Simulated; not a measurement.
**A Li vacancy in antifluorite Li2S, 95 atoms, charge −1**

How high is the barrier for this jump? The start is relaxed, a band joins it to the far end, and PBEsol and HSE06 are the levels used.

Method: density functional theory, PAW datasets, plane waves.

## Step 1: Starting point

95 atoms (63 Li, 32 S); a = 11.314 Å, b = 11.314 Å, c = 11.314 Å, α = 90.00°, β = 90.00°, γ = 90.00°. All atoms were shaken off their sites by about 0.02 Å along each axis. Defect site 1: (0.375, 0.625, 0.625).

The runs, in order: (2) PBEsol relaxation at the single k point (¼, ¼, ¼), on 1 × NVIDIA GB300 Max-Q with 8 threads of Arm Neoverse-V2; (3) HSE06 single point at the single k point (¼, ¼, ¼), on 1 × NVIDIA GB300 Max-Q with 8 threads of Arm Neoverse-V2; (4) PBEsol band at the single k point (¼, ¼, ¼), on 1 × NVIDIA GB300 Max-Q with 8 threads of Arm Neoverse-V2; (5) HSE06 single point at the single k point (¼, ¼, ¼), on 1 × NVIDIA GB300 Max-Q with 8 threads of Arm Neoverse-V2.

## Step 2: Relaxation of the positions (PBEsol)

The input, in.yaml:

```yaml
crystal:
  lattice:
    - [11.313908, 0.000000, 0.000000]
    - [0.000000, 11.313908, 0.000000]
    - [0.000000, 0.000000, 11.313908]
  atoms:
    - { symbol: Li, position: [0.379045, 0.125604, 0.124754] }
    - { symbol: Li, position: [0.373897, 0.122617, 0.626394] }
    - { symbol: Li, position: [0.375209, 0.628985, 0.123709] }
    - { symbol: Li, position: [0.875912, 0.123908, 0.124546] }
    - { symbol: Li, position: [0.870731, 0.127688, 0.624231] }
    - { symbol: Li, position: [0.873126, 0.624622, 0.124859] }
    - { symbol: Li, position: [0.876138, 0.626404, 0.626133] }
    - { symbol: Li, position: [0.124182, 0.377936, 0.123511] }
    - { symbol: Li, position: [0.125176, 0.376346, 0.621302] }
    - { symbol: Li, position: [0.124056, 0.874623, 0.126659] }
    - { symbol: Li, position: [0.125907, 0.877122, 0.624912] }
    - { symbol: Li, position: [0.623767, 0.376516, 0.124316] }
    - { symbol: Li, position: [0.624844, 0.375482, 0.622946] }
    - { symbol: Li, position: [0.623369, 0.874164, 0.127025] }
    - { symbol: Li, position: [0.625767, 0.871807, 0.625610] }
    - { symbol: Li, position: [0.125537, 0.126531, 0.375636] }
    - { symbol: Li, position: [0.124815, 0.123301, 0.874983] }
    - { symbol: Li, position: [0.124980, 0.625933, 0.375020] }
    - { symbol: Li, position: [0.126133, 0.625859, 0.876228] }
    - { symbol: Li, position: [0.627922, 0.125959, 0.375782] }
    - { symbol: Li, position: [0.625612, 0.126410, 0.873547] }
    - { symbol: Li, position: [0.623872, 0.625420, 0.375145] }
    - { symbol: Li, position: [0.624747, 0.622315, 0.875188] }
    - { symbol: Li, position: [0.122898, 0.123498, 0.126153] }
    - { symbol: Li, position: [0.127569, 0.124994, 0.623798] }
    - { symbol: Li, position: [0.124978, 0.625751, 0.123028] }
    - { symbol: Li, position: [0.125559, 0.624892, 0.626123] }
    - { symbol: Li, position: [0.625472, 0.124883, 0.124081] }
    - { symbol: Li, position: [0.625983, 0.125521, 0.625118] }
    - { symbol: Li, position: [0.625813, 0.624071, 0.126170] }
    - { symbol: Li, position: [0.624187, 0.626327, 0.626511] }
    - { symbol: Li, position: [0.376566, 0.371198, 0.374301] }
    - { symbol: Li, position: [0.374166, 0.375548, 0.872957] }
    - { symbol: Li, position: [0.372877, 0.876172, 0.374926] }
    - { symbol: Li, position: [0.371856, 0.872753, 0.874079] }
    - { symbol: Li, position: [0.877432, 0.375684, 0.374608] }
    - { symbol: Li, position: [0.872088, 0.375588, 0.875992] }
    - { symbol: Li, position: [0.872525, 0.872224, 0.376188] }
    - { symbol: Li, position: [0.870405, 0.879421, 0.873048] }
    - { symbol: Li, position: [0.373811, 0.373423, 0.124351] }
    - { symbol: Li, position: [0.374186, 0.373929, 0.622797] }
    - { symbol: Li, position: [0.378933, 0.877317, 0.121675] }
    - { symbol: Li, position: [0.377224, 0.872121, 0.625945] }
    - { symbol: Li, position: [0.876113, 0.374385, 0.122536] }
    - { symbol: Li, position: [0.874457, 0.377767, 0.624339] }
    - { symbol: Li, position: [0.876369, 0.875607, 0.125317] }
    - { symbol: Li, position: [0.873459, 0.873625, 0.625994] }
    - { symbol: Li, position: [0.374847, 0.124556, 0.375182] }
    - { symbol: Li, position: [0.376080, 0.125654, 0.874775] }
    - { symbol: Li, position: [0.375329, 0.625262, 0.374738] }
    - { symbol: Li, position: [0.376492, 0.622349, 0.877125] }
    - { symbol: Li, position: [0.875375, 0.126976, 0.374932] }
    - { symbol: Li, position: [0.873969, 0.126890, 0.872928] }
    - { symbol: Li, position: [0.875816, 0.622533, 0.376075] }
    - { symbol: Li, position: [0.876043, 0.623539, 0.876129] }
    - { symbol: Li, position: [0.124428, 0.374871, 0.377904] }
    - { symbol: Li, position: [0.124688, 0.375510, 0.877776] }
    - { symbol: Li, position: [0.124019, 0.880057, 0.375254] }
    - { symbol: Li, position: [0.124367, 0.873745, 0.876944] }
    - { symbol: Li, position: [0.621053, 0.373839, 0.373777] }
    - { symbol: Li, position: [0.622784, 0.378469, 0.878064] }
    - { symbol: Li, position: [0.626666, 0.877825, 0.376271] }
    - { symbol: Li, position: [0.625176, 0.874266, 0.876007] }
    - { symbol: S, position: [0.999955, 0.002803, 0.000819] }
    - { symbol: S, position: [0.000767, 0.000633, 0.499198] }
    - { symbol: S, position: [0.001145, 0.503031, 0.999790] }
    - { symbol: S, position: [0.001492, 0.499951, 0.501038] }
    - { symbol: S, position: [0.498994, 0.002670, 0.000189] }
    - { symbol: S, position: [0.499010, 0.997913, 0.500991] }
    - { symbol: S, position: [0.501422, 0.499051, 0.998514] }
    - { symbol: S, position: [0.502362, 0.503755, 0.499571] }
    - { symbol: S, position: [0.249386, 0.252634, 0.001628] }
    - { symbol: S, position: [0.249631, 0.252605, 0.495337] }
    - { symbol: S, position: [0.249942, 0.749843, 0.995260] }
    - { symbol: S, position: [0.249910, 0.749392, 0.498422] }
    - { symbol: S, position: [0.750043, 0.251385, 0.997548] }
    - { symbol: S, position: [0.748691, 0.251099, 0.500771] }
    - { symbol: S, position: [0.748984, 0.752369, 0.001204] }
    - { symbol: S, position: [0.748959, 0.750889, 0.498789] }
    - { symbol: S, position: [0.250657, 0.998122, 0.247782] }
    - { symbol: S, position: [0.250915, 0.000786, 0.749195] }
    - { symbol: S, position: [0.246029, 0.499374, 0.251144] }
    - { symbol: S, position: [0.251895, 0.498347, 0.752105] }
    - { symbol: S, position: [0.749381, 0.000502, 0.249786] }
    - { symbol: S, position: [0.749906, 0.999200, 0.751904] }
    - { symbol: S, position: [0.748102, 0.500097, 0.250370] }
    - { symbol: S, position: [0.748687, 0.499456, 0.751953] }
    - { symbol: S, position: [0.999187, 0.251592, 0.251104] }
    - { symbol: S, position: [0.997794, 0.244776, 0.750530] }
    - { symbol: S, position: [0.000007, 0.749565, 0.247205] }
    - { symbol: S, position: [0.998759, 0.750037, 0.748430] }
    - { symbol: S, position: [0.500977, 0.248944, 0.249836] }
    - { symbol: S, position: [0.502223, 0.249777, 0.747259] }
    - { symbol: S, position: [0.498482, 0.748223, 0.252602] }
    - { symbol: S, position: [0.501485, 0.750617, 0.750941] }
  symmetry: { detect: false }
kpoints:
  mp_grid: { grid: [1, 1, 1], shift: [0.25, 0.25, 0.25] }
hamiltonian:
  xc: pbesol
total_charge: -1
scf:
  occupations: { method: fermi_dirac, width: 0.01 }
relax:
  f_tol: 0.03
  max_steps: 80
  escape_saddle: false
  adjacent_minimum: "off"
output:
  forces: true
  eigenvalues: true
  populations: true
  charged_corrections: { epsilon: 7.5 }
```

The run is started by

```bash
$ dft run in.yaml --threads 8 --pin off --max-ram 118750MiB --runs-dir r --events-out ev --progress --plain --backend cuda --devices 0,
```

From the report of the run (the log itself wasn't saved):

```
                           item             value
                    plane waves             28353
                       k points                 1
                          bands               286
                      electrons               382
SCF iterations of the last step                 3
               free energy (eV)       -41229.9366
        E at zero smearing (eV)       -41229.9366
              Fermi energy (eV)             4.215
           largest force (eV/Å)  0.023 on atom 50
             monopole term (eV)             0.241
```

It took 5 s on 1 × NVIDIA GB300 Max-Q with 8 threads of Arm Neoverse-V2, shared host; peak host memory 1.9 GiB.

The walk:

```
accepted step  energy change (eV)  largest force component (eV/Å)  SCF cycles
            1               0.000                           0.583           6
            2              -0.561                           0.179           5
            3              -0.631                           0.023           5
            4              -0.631                           0.023           3
```

Largest shifts, less the median shift:

```
atom  shift (Å)      dx      dy      dz
Li51      0.198  -0.017   0.032  -0.194
Li41      0.193   0.008   0.191   0.026
Li50      0.179  -0.003   0.003   0.179
Li27      0.169   0.169   0.007  -0.010
Li31      0.165  -0.164  -0.012  -0.016
Li43      0.140  -0.024  -0.138  -0.011
 S71      0.136   0.044  -0.111  -0.065
 S75      0.120  -0.071   0.082  -0.052
```

The shell about the vacant site (Å):

```
atom  before (Å)  after (Å)  own shift (Å)
 S95       2.469      2.572          0.103
 S71       2.444      2.572          0.137
 S83       2.462      2.572          0.117
 S75       2.457      2.576          0.121
Li41       2.841      2.650          0.192
Li27       2.822      2.654          0.169
Li31       2.819      2.654          0.166
Li50       2.831      2.655          0.177
```

Top filled level 2.330 eV, lowest empty level 6.105 eV: 3.77 eV apart at the single k point (¼, ¼, ¼).

## Step 3: HSE06 single point

The input, in.yaml:

```yaml
crystal:
  lattice:
    - [11.313908, 0.000000, 0.000000]
    - [0.000000, 11.313908, 0.000000]
    - [0.000000, 0.000000, 11.313908]
  atoms:
    - { symbol: Li, position: [0.374843, 0.125247, 0.124987] }
    - { symbol: Li, position: [0.374799, 0.124931, 0.625014] }
    - { symbol: Li, position: [0.374779, 0.625236, 0.124831] }
    - { symbol: Li, position: [0.874763, 0.125118, 0.124898] }
    - { symbol: Li, position: [0.874836, 0.125189, 0.624918] }
    - { symbol: Li, position: [0.874823, 0.625188, 0.124802] }
    - { symbol: Li, position: [0.874878, 0.625250, 0.624943] }
    - { symbol: Li, position: [0.125326, 0.375634, 0.126045] }
    - { symbol: Li, position: [0.124681, 0.375211, 0.627664] }
    - { symbol: Li, position: [0.125374, 0.874731, 0.123835] }
    - { symbol: Li, position: [0.124792, 0.875222, 0.622077] }
    - { symbol: Li, position: [0.624393, 0.375634, 0.123567] }
    - { symbol: Li, position: [0.624791, 0.374911, 0.621967] }
    - { symbol: Li, position: [0.624457, 0.874608, 0.126146] }
    - { symbol: Li, position: [0.624967, 0.875097, 0.627889] }
    - { symbol: Li, position: [0.125299, 0.126631, 0.375402] }
    - { symbol: Li, position: [0.125255, 0.123865, 0.874474] }
    - { symbol: Li, position: [0.124901, 0.628217, 0.374765] }
    - { symbol: Li, position: [0.124735, 0.622199, 0.874928] }
    - { symbol: Li, position: [0.624422, 0.123936, 0.375325] }
    - { symbol: Li, position: [0.624356, 0.126252, 0.874429] }
    - { symbol: Li, position: [0.624930, 0.622285, 0.374768] }
    - { symbol: Li, position: [0.624867, 0.627956, 0.874854] }
    - { symbol: Li, position: [0.124856, 0.125413, 0.125054] }
    - { symbol: Li, position: [0.125389, 0.125442, 0.625095] }
    - { symbol: Li, position: [0.125379, 0.625343, 0.124929] }
    - { symbol: Li, position: [0.140445, 0.625428, 0.624963] }
    - { symbol: Li, position: [0.624986, 0.125279, 0.125074] }
    - { symbol: Li, position: [0.624364, 0.125189, 0.625003] }
    - { symbol: Li, position: [0.624397, 0.625303, 0.124852] }
    - { symbol: Li, position: [0.609617, 0.625179, 0.624894] }
    - { symbol: Li, position: [0.377715, 0.375166, 0.374743] }
    - { symbol: Li, position: [0.371852, 0.374960, 0.874728] }
    - { symbol: Li, position: [0.371923, 0.875260, 0.374691] }
    - { symbol: Li, position: [0.377632, 0.875022, 0.874871] }
    - { symbol: Li, position: [0.876052, 0.375541, 0.375285] }
    - { symbol: Li, position: [0.873403, 0.375622, 0.874381] }
    - { symbol: Li, position: [0.873614, 0.874605, 0.375411] }
    - { symbol: Li, position: [0.875975, 0.874873, 0.874426] }
    - { symbol: Li, position: [0.374837, 0.375861, 0.124908] }
    - { symbol: Li, position: [0.374860, 0.390795, 0.624837] }
    - { symbol: Li, position: [0.374901, 0.874887, 0.124930] }
    - { symbol: Li, position: [0.375076, 0.859883, 0.624735] }
    - { symbol: Li, position: [0.874794, 0.375196, 0.124938] }
    - { symbol: Li, position: [0.874870, 0.375938, 0.624874] }
    - { symbol: Li, position: [0.874978, 0.875369, 0.124969] }
    - { symbol: Li, position: [0.875083, 0.874901, 0.624977] }
    - { symbol: Li, position: [0.374999, 0.125404, 0.375563] }
    - { symbol: Li, position: [0.374854, 0.125091, 0.874540] }
    - { symbol: Li, position: [0.375053, 0.625443, 0.390343] }
    - { symbol: Li, position: [0.374923, 0.625105, 0.859702] }
    - { symbol: Li, position: [0.874942, 0.125315, 0.374840] }
    - { symbol: Li, position: [0.874930, 0.125402, 0.875080] }
    - { symbol: Li, position: [0.874960, 0.625404, 0.375511] }
    - { symbol: Li, position: [0.874973, 0.625370, 0.874482] }
    - { symbol: Li, position: [0.126113, 0.376657, 0.376182] }
    - { symbol: Li, position: [0.122706, 0.373287, 0.876963] }
    - { symbol: Li, position: [0.122814, 0.877567, 0.373069] }
    - { symbol: Li, position: [0.125910, 0.874195, 0.873981] }
    - { symbol: Li, position: [0.627047, 0.373271, 0.372831] }
    - { symbol: Li, position: [0.623585, 0.376459, 0.873740] }
    - { symbol: Li, position: [0.623703, 0.874118, 0.376212] }
    - { symbol: Li, position: [0.626796, 0.877336, 0.877051] }
    - { symbol: S, position: [0.999814, 0.000348, 0.000092] }
    - { symbol: S, position: [0.998492, 0.001745, 0.499353] }
    - { symbol: S, position: [0.998384, 0.499631, 0.001307] }
    - { symbol: S, position: [0.000546, 0.500559, 0.500116] }
    - { symbol: S, position: [0.500405, 0.001564, 0.001385] }
    - { symbol: S, position: [0.499623, 0.999450, 0.500168] }
    - { symbol: S, position: [0.499563, 0.500434, 0.999136] }
    - { symbol: S, position: [0.506222, 0.493925, 0.493571] }
    - { symbol: S, position: [0.249275, 0.248825, 0.001288] }
    - { symbol: S, position: [0.250173, 0.251027, 0.500216] }
    - { symbol: S, position: [0.250054, 0.749974, 0.999192] }
    - { symbol: S, position: [0.243610, 0.756593, 0.493585] }
    - { symbol: S, position: [0.749814, 0.250123, 0.999941] }
    - { symbol: S, position: [0.751261, 0.248760, 0.499340] }
    - { symbol: S, position: [0.751248, 0.750853, 0.001267] }
    - { symbol: S, position: [0.749176, 0.750038, 0.500211] }
    - { symbol: S, position: [0.249300, 0.001744, 0.248582] }
    - { symbol: S, position: [0.250059, 0.999449, 0.749723] }
    - { symbol: S, position: [0.250110, 0.500551, 0.250609] }
    - { symbol: S, position: [0.243512, 0.493893, 0.756149] }
    - { symbol: S, position: [0.749905, 0.000204, 0.249913] }
    - { symbol: S, position: [0.751305, 0.001611, 0.750558] }
    - { symbol: S, position: [0.751284, 0.499718, 0.248465] }
    - { symbol: S, position: [0.749123, 0.500462, 0.749639] }
    - { symbol: S, position: [0.999811, 0.250276, 0.249865] }
    - { symbol: S, position: [0.998403, 0.248866, 0.750512] }
    - { symbol: S, position: [0.998499, 0.750866, 0.248504] }
    - { symbol: S, position: [0.000610, 0.750026, 0.749702] }
    - { symbol: S, position: [0.500495, 0.248889, 0.248506] }
    - { symbol: S, position: [0.499594, 0.250834, 0.749684] }
    - { symbol: S, position: [0.499603, 0.749959, 0.250647] }
    - { symbol: S, position: [0.506135, 0.756410, 0.756157] }
  symmetry: { detect: false }
kpoints:
  mp_grid: { grid: [1, 1, 1], shift: [0.25, 0.25, 0.25] }
hamiltonian:
  xc: hse06
total_charge: -1
scf:
  occupations: { method: fermi_dirac, width: 0.01 }
output:
  forces: true
  eigenvalues: true
  populations: true
  charged_corrections: { epsilon: 7.5 }
  eigenstates: { kpoints: [[0.25, 0.25, 0.25]], e_range: [-6.0, 6.0], localisation: true }
```

The run is started by

```bash
$ dft run in.yaml --threads 8 --pin off --max-ram 118750MiB --runs-dir r --events-out ev --progress --plain --backend cuda --devices 0,
```

The log of this run was not kept. Its report gave:

```
                   item             value
            plane waves             28353
               k points                 1
                  bands               286
              electrons               382
         SCF iterations                14
   outer exchange loops                 2
       free energy (eV)       -41913.2939
E at zero smearing (eV)       -41913.2939
      Fermi energy (eV)             4.120
   largest force (eV/Å)  0.027 on atom 50
     monopole term (eV)             0.241
```

It took 28 s on 1 × NVIDIA GB300 Max-Q with 8 threads of Arm Neoverse-V2, shared host; peak host memory 4.2 GiB.

Top filled level 1.663 eV, lowest empty level 6.582 eV: 4.92 eV apart at the single k point (¼, ¼, ¼).

The states next to the gap (eigenstates.tsv), from the top filled level:

```
level (eV)  spin  filling  atoms sharing it  main element  its share  largest atom
     -0.24  both     2.00              11.0             S       0.76    S95 (0.27)
     -0.19  both     2.00              29.6             S       0.78    S83 (0.10)
     -0.19  both     2.00              29.6             S       0.78    S75 (0.10)
      0.00  both     2.00              34.5             S       0.80             –
      0.00  both     2.00              34.7             S       0.80             –
      4.92  both     0.00              90.8            Li       0.74             –
      4.92  both     0.00              90.8            Li       0.74             –
      4.92  both     0.00              90.6            Li       0.74             –
```

Forces by HSE06 reach 0.03 eV/Å at most on these atoms (on Li50).

## Step 4: The band

The input, in.yaml:

```yaml
crystal:
  lattice:
    - [11.313908, 0.000000, 0.000000]
    - [0.000000, 11.313908, 0.000000]
    - [0.000000, 0.000000, 11.313908]
  atoms:
    - { symbol: Li, position: [0.374843, 0.125247, 0.124987] }
    - { symbol: Li, position: [0.374799, 0.124931, 0.625014] }
    - { symbol: Li, position: [0.374779, 0.625236, 0.124831] }
    - { symbol: Li, position: [0.874763, 0.125118, 0.124898] }
    # ... 22 atom lines left out here ...
    - { symbol: Li, position: [0.140445, 0.625428, 0.624963] }
    # ... 3 atom lines left out here ...
    - { symbol: Li, position: [0.609617, 0.625179, 0.624894] }
    # ... 9 atom lines left out here ...
    - { symbol: Li, position: [0.374860, 0.390795, 0.624837] }
    # ... 1 atom line left out here ...
    - { symbol: Li, position: [0.375076, 0.859883, 0.624735] }
    # ... 6 atom lines left out here ...
    - { symbol: Li, position: [0.375053, 0.625443, 0.390343] }
    # ... 20 atom lines left out here ...
    - { symbol: S, position: [0.506222, 0.493925, 0.493571] }
    # ... 3 atom lines left out here ...
    - { symbol: S, position: [0.243610, 0.756593, 0.493585] }
    # ... 7 atom lines left out here ...
    - { symbol: S, position: [0.243512, 0.493893, 0.756149] }
    # ... 11 atom lines left out here ...
    - { symbol: S, position: [0.506135, 0.756410, 0.756157] }
  symmetry: { detect: false }
kpoints:
  mp_grid: { grid: [1, 1, 1], shift: [0.25, 0.25, 0.25] }
hamiltonian:
  xc: pbesol
total_charge: -1
scf:
  occupations: { method: fermi_dirac, width: 0.01 }
neb:
  images: 5
  f_tol: 0.06
  max_iterations: 90
  relax_end_points: true
  final_atoms:
    - { symbol: Li, position: [0.374843, 0.125247, 0.124987] }
    - { symbol: Li, position: [0.374799, 0.124931, 0.625014] }
    - { symbol: Li, position: [0.374779, 0.625236, 0.124831] }
    - { symbol: Li, position: [0.874763, 0.125118, 0.124898] }
    # ... 22 atom lines left out here ...
    - { symbol: Li, position: [0.140445, 0.625428, 0.624963] }
    # ... 3 atom lines left out here ...
    - { symbol: Li, position: [0.609617, 0.625179, 0.624894] }
    # ... 9 atom lines left out here ...
    - { symbol: Li, position: [0.375000, 0.625000, 0.625000] }
    # ... 1 atom line left out here ...
    - { symbol: Li, position: [0.375076, 0.859883, 0.624735] }
    # ... 6 atom lines left out here ...
    - { symbol: Li, position: [0.375053, 0.625443, 0.390343] }
    # ... 20 atom lines left out here ...
    - { symbol: S, position: [0.506222, 0.493925, 0.493571] }
    # ... 3 atom lines left out here ...
    - { symbol: S, position: [0.243610, 0.756593, 0.493585] }
    # ... 7 atom lines left out here ...
    - { symbol: S, position: [0.243512, 0.493893, 0.756149] }
    # ... 11 atom lines left out here ...
    - { symbol: S, position: [0.506135, 0.756410, 0.756157] }
```

The run is started by

```bash
$ dft run in.yaml --threads 8 --pin off --max-ram 118750MiB --runs-dir r --events-out ev --progress --plain --backend cuda --devices 0,
```

From the report of the run (the log itself wasn't saved):

```
                           item             value
                    plane waves             28353
                       k points                 1
                          bands               286
                      electrons               382
SCF iterations of the last step                 5
               free energy (eV)       -41229.6251
        E at zero smearing (eV)       -41229.6251
              Fermi energy (eV)             4.199
           largest force (eV/Å)  0.007 on atom 93
```

Wall time 28 s (1 × NVIDIA GB300 Max-Q with 8 threads of Arm Neoverse-V2, shared host); peak host memory 2.7 GiB.

The converged band, image by image:

```
image  path (Å)  energy (eV)  Li41: x      y  z (Å)
    0      0.00        0.000    4.241  4.428  7.070
    1      0.44        0.084    4.242  4.816  7.071
    2      0.88        0.241    4.241  5.233  7.070
    3      1.32        0.312    4.241  5.659  7.070
    4      1.77        0.241    4.240  6.083  7.069
    5      2.21        0.085    4.240  6.500  7.069
    6      2.64        0.000    4.240  6.886  7.069
```

At the highest image the nearest atoms to Li41 are S71 at 2.23 Å, S83 at 2.23 Å, Li27 at 3.11 Å, Li50 at 3.11 Å, Li33 at 3.11 Å.

The barrier read from these images is 0.31 eV, at the single k point (¼, ¼, ¼) in a cell of 95 atoms.

[end of part 1 of 2]
